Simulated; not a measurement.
**Cs2: the potential curve near its minimum**

Wanted for Cs2: the potential curve near its minimum.

Method: the levels named in each step.

## 1. The structure to begin with

Bond lengths: Cs1–Cs2 5.415 Å.

As a file:

```xyz
2

Cs    0.0000    0.0000    0.0000
Cs    0.0000    0.0000    5.4151
```

## 2. A rough first relaxation, PBE-D4/def2-SVP

This run stands in another session on the same molecule. It ended at:

```xyz
2

Cs    0.0000    0.0000    0.3303
Cs    0.0000    0.0000    5.0848
```

## 3. Relaxation, PBE0-D4/def2-TZVPP

This run stands in another session on the same molecule. It ended at:

```xyz
2

Cs    0.0000    0.0000    0.3255
Cs    0.0000    0.0000    5.0895
```

## 4. Bond length 4.1923 Å, PBE0-D4/def2-QZVPP

Contents of input.yaml:

```yaml
crystal:
  periodic: [false, false, false]
  atoms:
    - { symbol: Cs, position_ang: [0.0, 0.0, 0.0] }
    - { symbol: Cs, position_ang: [0.0, 0.0, 4.1923] }
basis:
  gaussian: { orbitals: def2-QZVPP.json }
hamiltonian:
  xc: pbe0
  dispersion: d4
```

The run is started by

```bash
> dft run input.yaml --threads 2 --pin off --max-ram 5120MiB --backend cpu --events-out ev --progress --plain --runs-dir out
```

The log of the run (excerpt; [...] marks lines left out):

```text
Warning: RAYON_NUM_THREADS=2 ignored (pool sized by the plan → 2); use --threads N
[...]
Functional definition: PBE0
[...]
690 factors; their error is unknown
[...]
mean field -1096.41573506 eV, -40.2925350860 hartree, gradient 3.1e-5 eV, S^2 0.000000; 0 other end points of the search recorded, 0 dependent functions left out
reference -1096.41576739 eV, -40.2925362742 hartree; 9, 9 occupied and 115, 115 virtual orbitals, 690 factors
Total energy: -1096.42444106 eV, -40.2928550258 hartree
```

It took 1.2 s on 2 threads of Intel Xeon 6975P-C (Granite Rapids), shared host; peak memory 0.21 GiB.

## 5. Bond length 4.3829 Å, PBE0-D4/def2-QZVPP

input.yaml: that of step 4 with these lines changed.

```diff
@@ -4,3 +4,3 @@
     - { symbol: Cs, position_ang: [0.0, 0.0, 0.0] }
-    - { symbol: Cs, position_ang: [0.0, 0.0, 4.1923] }
+    - { symbol: Cs, position_ang: [0.0, 0.0, 4.3829] }
 basis:
```

The run is started by

```bash
> dft run input.yaml --threads 2 --pin off --max-ram 5120MiB --backend cpu --events-out ev --progress --plain --runs-dir out
```

The log of the run (excerpt; [...] marks lines left out):

```text
Warning: RAYON_NUM_THREADS=2 ignored (pool sized by the plan → 2); use --threads N
[...]
Functional definition: PBE0
[...]
690 factors; their error is unknown
[...]
mean field -1096.46437931 eV, -40.2943227294 hartree, gradient 2.9e-5 eV, S^2 0.000000; 0 other end points of the search recorded, 0 dependent functions left out
reference -1096.46441191 eV, -40.2943239274 hartree; 9, 9 occupied and 115, 115 virtual orbitals, 690 factors
Total energy: -1096.47300410 eV, -40.2946396846 hartree
```

Wall time 1.1 s (2 threads of Intel Xeon 6975P-C (Granite Rapids), shared host); peak memory 0.21 GiB.

## 6. Bond length 4.5497 Å, PBE0-D4/def2-QZVPP

input.yaml: that of step 5 with these lines changed.

```diff
@@ -4,3 +4,3 @@
     - { symbol: Cs, position_ang: [0.0, 0.0, 0.0] }
-    - { symbol: Cs, position_ang: [0.0, 0.0, 4.3829] }
+    - { symbol: Cs, position_ang: [0.0, 0.0, 4.5497] }
 basis:
```

The run is started by

```bash
> dft run input.yaml --threads 2 --pin off --max-ram 5120MiB --backend cpu --events-out ev --progress --plain --runs-dir out
```

The log of the run (excerpt; [...] marks lines left out):

```text
Warning: RAYON_NUM_THREADS=2 ignored (pool sized by the plan → 2); use --threads N
[...]
Functional definition: PBE0
[...]
690 factors; their error is unknown
[...]
mean field -1096.48787960 eV, -40.2951863492 hartree, gradient 3.6e-6 eV, S^2 0.000000; 0 other end points of the search recorded, 0 dependent functions left out
reference -1096.48791239 eV, -40.2951875541 hartree; 9, 9 occupied and 115, 115 virtual orbitals, 690 factors
Total energy: -1096.49643202 eV, -40.2955006447 hartree
```

Wall time 1.2 s (2 threads of Intel Xeon 6975P-C (Granite Rapids), shared host); peak memory 0.21 GiB.

## 7. Bond length 4.6688 Å, PBE0-D4/def2-QZVPP

input.yaml: that of step 6 with these lines changed.

```diff
@@ -4,3 +4,3 @@
     - { symbol: Cs, position_ang: [0.0, 0.0, 0.0] }
-    - { symbol: Cs, position_ang: [0.0, 0.0, 4.5497] }
+    - { symbol: Cs, position_ang: [0.0, 0.0, 4.6688] }
 basis:
```

The run is started by

```bash
> dft run input.yaml --threads 2 --pin off --max-ram 5120MiB --backend cpu --events-out ev --progress --plain --runs-dir out
```

The log of the run (excerpt; [...] marks lines left out):

```text
Warning: RAYON_NUM_THREADS=2 ignored (pool sized by the plan → 2); use --threads N
[...]
Functional definition: PBE0
[...]
690 factors; their error is unknown
[...]
mean field -1096.49540522 eV, -40.2954629105 hartree, gradient 6.2e-6 eV, S^2 0.000000; 0 other end points of the search recorded, 0 dependent functions left out
reference -1096.49543811 eV, -40.2954641193 hartree; 9, 9 occupied and 115, 115 virtual orbitals, 690 factors
Total energy: -1096.50391581 eV, -40.2957756690 hartree
```

Run time: 1.1 s. Hardware: 2 threads of Intel Xeon 6975P-C (Granite Rapids), shared host; peak memory 0.21 GiB.

## 8. Bond length 4.764 Å, PBE0-D4/def2-QZVPP

input.yaml: that of step 7 with these lines changed.

```diff
@@ -4,3 +4,3 @@
     - { symbol: Cs, position_ang: [0.0, 0.0, 0.0] }
-    - { symbol: Cs, position_ang: [0.0, 0.0, 4.6688] }
+    - { symbol: Cs, position_ang: [0.0, 0.0, 4.764] }
 basis:
```

The run is started by

```bash
> dft run input.yaml --threads 2 --pin off --max-ram 5120MiB --backend cpu --events-out ev --progress --plain --runs-dir out
```

The log of the run (excerpt; [...] marks lines left out):

```text
Warning: RAYON_NUM_THREADS=2 ignored (pool sized by the plan → 2); use --threads N
[...]
Functional definition: PBE0
[...]
690 factors; their error is unknown
[...]
mean field -1096.49662402 eV, -40.2955077005 hartree, gradient 2.3e-5 eV, S^2 0.000000; 0 other end points of the search recorded, 0 dependent functions left out
reference -1096.49665698 eV, -40.2955089118 hartree; 9, 9 occupied and 115, 115 virtual orbitals, 690 factors
Total energy: -1096.50511850 eV, -40.2958198669 hartree
```

Wall time 1.2 s (2 threads of Intel Xeon 6975P-C (Granite Rapids), shared host); peak memory 0.21 GiB.

## 9. Bond length 4.8831 Å, PBE0-D4/def2-QZVPP

input.yaml: that of step 8 with these lines changed.

```diff
@@ -4,3 +4,3 @@
     - { symbol: Cs, position_ang: [0.0, 0.0, 0.0] }
-    - { symbol: Cs, position_ang: [0.0, 0.0, 4.764] }
+    - { symbol: Cs, position_ang: [0.0, 0.0, 4.8831] }
 basis:
```

The run is started by

```bash
> dft run input.yaml --threads 2 --pin off --max-ram 5120MiB --backend cpu --events-out ev --progress --plain --runs-dir out
```

The log of the run (excerpt; [...] marks lines left out):

```text
Warning: RAYON_NUM_THREADS=2 ignored (pool sized by the plan → 2); use --threads N
[...]
Functional definition: PBE0
[...]
690 factors; their error is unknown
[...]
mean field -1096.49291641 eV, -40.2953714485 hartree, gradient 2.2e-5 eV, S^2 0.000000; 0 other end points of the search recorded, 0 dependent functions left out
reference -1096.49294944 eV, -40.2953726622 hartree; 9, 9 occupied and 115, 115 virtual orbitals, 690 factors
Total energy: -1096.50143957 eV, -40.2956846687 hartree
```

Run time: 1.2 s. Hardware: 2 threads of Intel Xeon 6975P-C (Granite Rapids), shared host; peak memory 0.21 GiB.

## 10. Bond length 5.0261 Å, PBE0-D4/def2-QZVPP

input.yaml: that of step 9 with these lines changed.

```diff
@@ -4,3 +4,3 @@
     - { symbol: Cs, position_ang: [0.0, 0.0, 0.0] }
-    - { symbol: Cs, position_ang: [0.0, 0.0, 4.8831] }
+    - { symbol: Cs, position_ang: [0.0, 0.0, 5.0261] }
 basis:
```

The run is started by

```bash
> dft run input.yaml --threads 2 --pin off --max-ram 5120MiB --backend cpu --events-out ev --progress --plain --runs-dir out
```

The log of the run (excerpt; [...] marks lines left out):

```text
Warning: RAYON_NUM_THREADS=2 ignored (pool sized by the plan → 2); use --threads N
[...]
Functional definition: PBE0
[...]
690 factors; their error is unknown
[...]
mean field -1096.48189984 eV, -40.2949665971 hartree, gradient 2.0e-5 eV, S^2 0.000000; 0 other end points of the search recorded, 0 dependent functions left out
reference -1096.48193292 eV, -40.2949678127 hartree; 9, 9 occupied and 115, 115 virtual orbitals, 690 factors
Total energy: -1096.49062837 eV, -40.2952873645 hartree
```

Wall time 1.1 s (2 threads of Intel Xeon 6975P-C (Granite Rapids), shared host); peak memory 0.21 GiB.

## 11. Bond length 5.1928 Å, PBE0-D4/def2-QZVPP

input.yaml: that of step 10 with these lines changed.

```diff
@@ -4,3 +4,3 @@
     - { symbol: Cs, position_ang: [0.0, 0.0, 0.0] }
-    - { symbol: Cs, position_ang: [0.0, 0.0, 5.0261] }
+    - { symbol: Cs, position_ang: [0.0, 0.0, 5.1928] }
 basis:
```

The run is started by

```bash
> dft run input.yaml --threads 2 --pin off --max-ram 5120MiB --backend cpu --events-out ev --progress --plain --runs-dir out
```

The log of the run (excerpt; [...] marks lines left out):

```text
Warning: RAYON_NUM_THREADS=2 ignored (pool sized by the plan → 2); use --threads N
[...]
Functional definition: PBE0
[...]
690 factors; their error is unknown
[...]
mean field -1096.46168433 eV, -40.2942236905 hartree, gradient 1.9e-5 eV, S^2 0.000000; 0 other end points of the search recorded, 0 dependent functions left out
reference -1096.46171743 eV, -40.2942249073 hartree; 9, 9 occupied and 115, 115 virtual orbitals, 690 factors
Total energy: -1096.47136062 eV, -40.2945792877 hartree
```

It took 1.1 s on 2 threads of Intel Xeon 6975P-C (Granite Rapids), shared host; peak memory 0.21 GiB.

## 12. Bond length 5.431 Å, PBE0-D4/def2-QZVPP

input.yaml: that of step 11 with these lines changed.

```diff
@@ -4,3 +4,3 @@
     - { symbol: Cs, position_ang: [0.0, 0.0, 0.0] }
-    - { symbol: Cs, position_ang: [0.0, 0.0, 5.1928] }
+    - { symbol: Cs, position_ang: [0.0, 0.0, 5.431] }
 basis:
```

The run is started by

```bash
> dft run input.yaml --threads 2 --pin off --max-ram 5120MiB --backend cpu --events-out ev --progress --plain --runs-dir out
```

The log of the run (excerpt; [...] marks lines left out):

```text
Warning: RAYON_NUM_THREADS=2 ignored (pool sized by the plan → 2); use --threads N
[...]
Functional definition: PBE0
[...]
690 factors; their error is unknown
[...]
mean field -1096.42245519 eV, -40.2927820463 hartree, gradient 1.7e-5 eV, S^2 0.000000; 0 other end points of the search recorded, 0 dependent functions left out
reference -1096.42248830 eV, -40.2927832633 hartree; 9, 9 occupied and 115, 115 virtual orbitals, 690 factors
Total energy: -1096.44051012 eV, -40.2934455530 hartree
```

It took 1.2 s on 2 threads of Intel Xeon 6975P-C (Granite Rapids), shared host; peak memory 0.21 GiB.

## 13. Bond length 4.1923 Å, PBE-D4/def2-QZVPP

Contents of input.yaml:

```yaml
crystal:
  periodic: [false, false, false]
  atoms:
    - { symbol: Cs, position_ang: [0.0, 0.0, 0.0] }
    - { symbol: Cs, position_ang: [0.0, 0.0, 4.1923] }
basis:
  gaussian: { orbitals: def2-QZVPP.json }
hamiltonian:
  xc: pbe
  dispersion: d4
```

The run is started by

```bash
> dft run input.yaml --threads 2 --pin off --max-ram 5120MiB --backend cpu --events-out ev --progress --plain --runs-dir out
```

The log of the run (excerpt; [...] marks lines left out):

```text
Warning: RAYON_NUM_THREADS=2 ignored (pool sized by the plan → 2); use --threads N
[...]
Functional definition: PBE
[...]
690 factors; their error is unknown
[...]
mean field -1096.90137322 eV, -40.3103819595 hartree, gradient 5.7e-6 eV, S^2 0.000000; 0 other end points of the search recorded, 0 dependent functions left out
reference -1096.90141894 eV, -40.3103836394 hartree; 9, 9 occupied and 115, 115 virtual orbitals, 690 factors
Total energy: -1096.91132740 eV, -40.3107477687 hartree
```

Wall time 1.3 s (2 threads of Intel Xeon 6975P-C (Granite Rapids), shared host); peak memory 0.16 GiB.

## 14. Bond length 4.3829 Å, PBE-D4/def2-QZVPP

input.yaml: that of step 13 with these lines changed.

```diff
@@ -4,3 +4,3 @@
     - { symbol: Cs, position_ang: [0.0, 0.0, 0.0] }
-    - { symbol: Cs, position_ang: [0.0, 0.0, 4.1923] }
+    - { symbol: Cs, position_ang: [0.0, 0.0, 4.3829] }
 basis:
```

The run is started by

```bash
> dft run input.yaml --threads 2 --pin off --max-ram 5120MiB --backend cpu --events-out ev --progress --plain --runs-dir out
```

The log of the run (excerpt; [...] marks lines left out):

```text
Warning: RAYON_NUM_THREADS=2 ignored (pool sized by the plan → 2); use --threads N
[...]
Functional definition: PBE
[...]
690 factors; their error is unknown
[...]
mean field -1096.94601885 eV, -40.3120226560 hartree, gradient 5.1e-5 eV, S^2 0.000000; 0 other end points of the search recorded, 0 dependent functions left out
reference -1096.94606506 eV, -40.3120243542 hartree; 9, 9 occupied and 115, 115 virtual orbitals, 690 factors
Total energy: -1096.95584098 eV, -40.3123836127 hartree
```

It took 1.2 s on 2 threads of Intel Xeon 6975P-C (Granite Rapids), shared host; peak memory 0.17 GiB.

## 15. Bond length 4.5497 Å, PBE-D4/def2-QZVPP

input.yaml: that of step 14 with these lines changed.

```diff
@@ -4,3 +4,3 @@
     - { symbol: Cs, position_ang: [0.0, 0.0, 0.0] }
-    - { symbol: Cs, position_ang: [0.0, 0.0, 4.3829] }
+    - { symbol: Cs, position_ang: [0.0, 0.0, 4.5497] }
 basis:
```

The run is started by

```bash
> dft run input.yaml --threads 2 --pin off --max-ram 5120MiB --backend cpu --events-out ev --progress --plain --runs-dir out
```

The log of the run (excerpt; [...] marks lines left out):

```text
Warning: RAYON_NUM_THREADS=2 ignored (pool sized by the plan → 2); use --threads N
[...]
Functional definition: PBE
[...]
690 factors; their error is unknown
[...]
mean field -1096.96670911 eV, -40.3127830090 hartree, gradient 8.6e-6 eV, S^2 0.000000; 0 other end points of the search recorded, 0 dependent functions left out
reference -1096.96675568 eV, -40.3127847206 hartree; 9, 9 occupied and 115, 115 virtual orbitals, 690 factors
Total energy: -1096.97640649 eV, -40.3131393814 hartree
```

It took 1.2 s on 2 threads of Intel Xeon 6975P-C (Granite Rapids), shared host; peak memory 0.17 GiB.

## 16. Bond length 4.6688 Å, PBE-D4/def2-QZVPP

input.yaml: that of step 15 with these lines changed.

```diff
@@ -4,3 +4,3 @@
     - { symbol: Cs, position_ang: [0.0, 0.0, 0.0] }
-    - { symbol: Cs, position_ang: [0.0, 0.0, 4.5497] }
+    - { symbol: Cs, position_ang: [0.0, 0.0, 4.6688] }
 basis:
```

The run is started by

```bash
> dft run input.yaml --threads 2 --pin off --max-ram 5120MiB --backend cpu --events-out ev --progress --plain --runs-dir out
```

The log of the run (excerpt; [...] marks lines left out):

```text
Warning: RAYON_NUM_THREADS=2 ignored (pool sized by the plan → 2); use --threads N
[...]
Functional definition: PBE
[...]
690 factors; their error is unknown
[...]
mean field -1096.97275133 eV, -40.3130050565 hartree, gradient 6.0e-5 eV, S^2 0.000000; 0 other end points of the search recorded, 0 dependent functions left out
reference -1096.97279812 eV, -40.3130067759 hartree; 9, 9 occupied and 115, 115 virtual orbitals, 690 factors
Total energy: -1096.98236587 eV, -40.3133583843 hartree
```

Wall time 1.2 s (2 threads of Intel Xeon 6975P-C (Granite Rapids), shared host); peak memory 0.16 GiB.

## 17. Bond length 4.764 Å, PBE-D4/def2-QZVPP

input.yaml: that of step 16 with these lines changed.

```diff
@@ -4,3 +4,3 @@
     - { symbol: Cs, position_ang: [0.0, 0.0, 0.0] }
-    - { symbol: Cs, position_ang: [0.0, 0.0, 4.6688] }
+    - { symbol: Cs, position_ang: [0.0, 0.0, 4.764] }
 basis:
```

The run is started by

```bash
> dft run input.yaml --threads 2 --pin off --max-ram 5120MiB --backend cpu --events-out ev --progress --plain --runs-dir out
```

The log of the run (excerpt; [...] marks lines left out):

```text
Warning: RAYON_NUM_THREADS=2 ignored (pool sized by the plan → 2); use --threads N
[...]
Functional definition: PBE
[...]
690 factors; their error is unknown
[...]
mean field -1096.97312752 eV, -40.3130188814 hartree, gradient 6.1e-5 eV, S^2 0.000000; 0 other end points of the search recorded, 0 dependent functions left out
reference -1096.97317446 eV, -40.3130206061 hartree; 9, 9 occupied and 115, 115 virtual orbitals, 690 factors
Total energy: -1096.98269213 eV, -40.3133703741 hartree
```

Wall time 1.2 s (2 threads of Intel Xeon 6975P-C (Granite Rapids), shared host); peak memory 0.17 GiB.

## 18. Bond length 4.8831 Å, PBE-D4/def2-QZVPP

input.yaml: that of step 17 with these lines changed.

```diff
@@ -4,3 +4,3 @@
     - { symbol: Cs, position_ang: [0.0, 0.0, 0.0] }
-    - { symbol: Cs, position_ang: [0.0, 0.0, 4.764] }
+    - { symbol: Cs, position_ang: [0.0, 0.0, 4.8831] }
 basis:
```

The run is started by

```bash
> dft run input.yaml --threads 2 --pin off --max-ram 5120MiB --backend cpu --events-out ev --progress --plain --runs-dir out
```

The log of the run (excerpt; [...] marks lines left out):

```text
Warning: RAYON_NUM_THREADS=2 ignored (pool sized by the plan → 2); use --threads N
[...]
Functional definition: PBE
[...]
690 factors; their error is unknown
[...]
mean field -1096.96880598 eV, -40.3128600677 hartree, gradient 6.2e-5 eV, S^2 0.000000; 0 other end points of the search recorded, 0 dependent functions left out
reference -1096.96885307 eV, -40.3128617980 hartree; 9, 9 occupied and 115, 115 virtual orbitals, 690 factors
Total energy: -1096.97835839 eV, -40.3132111124 hartree
```

It took 1 s on 2 threads of Intel Xeon 6975P-C (Granite Rapids), shared host; peak memory 0.17 GiB.

## 19. Bond length 5.0261 Å, PBE-D4/def2-QZVPP

input.yaml: that of step 18 with these lines changed.

```diff
@@ -4,3 +4,3 @@
     - { symbol: Cs, position_ang: [0.0, 0.0, 0.0] }
-    - { symbol: Cs, position_ang: [0.0, 0.0, 4.8831] }
+    - { symbol: Cs, position_ang: [0.0, 0.0, 5.0261] }
 basis:
```

The run is started by

```bash
> dft run input.yaml --threads 2 --pin off --max-ram 5120MiB --backend cpu --events-out ev --progress --plain --runs-dir out
```

The log of the run (excerpt; [...] marks lines left out):

```text
Warning: RAYON_NUM_THREADS=2 ignored (pool sized by the plan → 2); use --threads N
[...]
Functional definition: PBE
[...]
690 factors; their error is unknown
[...]
mean field -1096.95769404 eV, -40.3124517112 hartree, gradient 9.8e-6 eV, S^2 0.000000; 3 other end points of the search recorded, 0 dependent functions left out
reference -1096.95774127 eV, -40.3124534469 hartree; 9, 9 occupied and 115, 115 virtual orbitals, 690 factors
Total energy: -1096.96741449 eV, -40.3128089314 hartree
```

It took 2.5 s on 2 threads of Intel Xeon 6975P-C (Granite Rapids), shared host; peak memory 0.22 GiB.

## 20. Bond length 5.1928 Å, PBE-D4/def2-QZVPP

input.yaml: that of step 19 with these lines changed.

```diff
@@ -4,3 +4,3 @@
     - { symbol: Cs, position_ang: [0.0, 0.0, 0.0] }
-    - { symbol: Cs, position_ang: [0.0, 0.0, 5.0261] }
+    - { symbol: Cs, position_ang: [0.0, 0.0, 5.1928] }
 basis:
```

The run is started by

```bash
> dft run input.yaml --threads 2 --pin off --max-ram 5120MiB --backend cpu --events-out ev --progress --plain --runs-dir out
```

The log of the run (excerpt; [...] marks lines left out):

```text
Warning: RAYON_NUM_THREADS=2 ignored (pool sized by the plan → 2); use --threads N
[...]
Functional definition: PBE
[...]
690 factors; their error is unknown
[...]
mean field -1096.93821789 eV, -40.3117359760 hartree, gradient 6.7e-5 eV, S^2 0.000000; 3 other end points of the search recorded, 0 dependent functions left out
reference -1096.93826525 eV, -40.3117377167 hartree; 9, 9 occupied and 115, 115 virtual orbitals, 690 factors
Total energy: -1096.94890134 eV, -40.3121285855 hartree
```

It took 3.2 s on 2 threads of Intel Xeon 6975P-C (Granite Rapids), shared host; peak memory 0.23 GiB.

## 21. Bond length 5.431 Å, PBE-D4/def2-QZVPP

input.yaml: that of step 20 with these lines changed.

```diff
@@ -4,3 +4,3 @@
     - { symbol: Cs, position_ang: [0.0, 0.0, 0.0] }
-    - { symbol: Cs, position_ang: [0.0, 0.0, 5.1928] }
+    - { symbol: Cs, position_ang: [0.0, 0.0, 5.431] }
 basis:
```

The run is started by

```bash
> dft run input.yaml --threads 2 --pin off --max-ram 5120MiB --backend cpu --events-out ev --progress --plain --runs-dir out
```

The log of the run (excerpt; [...] marks lines left out):

```text
Warning: RAYON_NUM_THREADS=2 ignored (pool sized by the plan → 2); use --threads N
[...]
Functional definition: PBE
[...]
690 factors; their error is unknown
[...]
mean field -1096.90151091 eV, -40.3103870196 hartree, gradient 6.4e-5 eV, S^2 0.000000; 3 other end points of the search recorded, 0 dependent functions left out
reference -1096.90155842 eV, -40.3103887655 hartree; 9, 9 occupied and 115, 115 virtual orbitals, 690 factors
Total energy: -1096.92115252 eV, -40.3111088351 hartree
```

Wall time 3.5 s (2 threads of Intel Xeon 6975P-C (Granite Rapids), shared host); peak memory 0.23 GiB.

## 22. Bond length 4.1923 Å, r2SCAN-D4/def2-QZVPP

Contents of input.yaml:

```yaml
crystal:
  periodic: [false, false, false]
  atoms:
    - { symbol: Cs, position_ang: [0.0, 0.0, 0.0] }
    - { symbol: Cs, position_ang: [0.0, 0.0, 4.1923] }
basis:
  gaussian: { orbitals: def2-QZVPP.json }
hamiltonian:
  xc: r2scan
  dispersion: d4
```

The run is started by

```bash
> dft run input.yaml --threads 2 --pin off --max-ram 5120MiB --backend cpu --events-out ev --progress --plain --runs-dir out
```

The log of the run (excerpt; [...] marks lines left out):

```text
Warning: RAYON_NUM_THREADS=2 ignored (pool sized by the plan → 2); use --threads N
[...]
Functional definition: r2SCAN
[...]
690 factors; their error is unknown
[...]
mean field -1096.73044206 eV, -40.3041003553 hartree, gradient 7.3e-6 eV, S^2 0.000000; 0 other end points of the search recorded, 0 dependent functions left out
reference -1096.73045543 eV, -40.3041008465 hartree; 9, 9 occupied and 115, 115 virtual orbitals, 690 factors
Total energy: -1096.73175269 eV, -40.3041485199 hartree
```

Wall time 2.2 s (2 threads of Intel Xeon 6975P-C (Granite Rapids), shared host); peak memory 0.21 GiB.

(Part 1 of 2 ends here.)
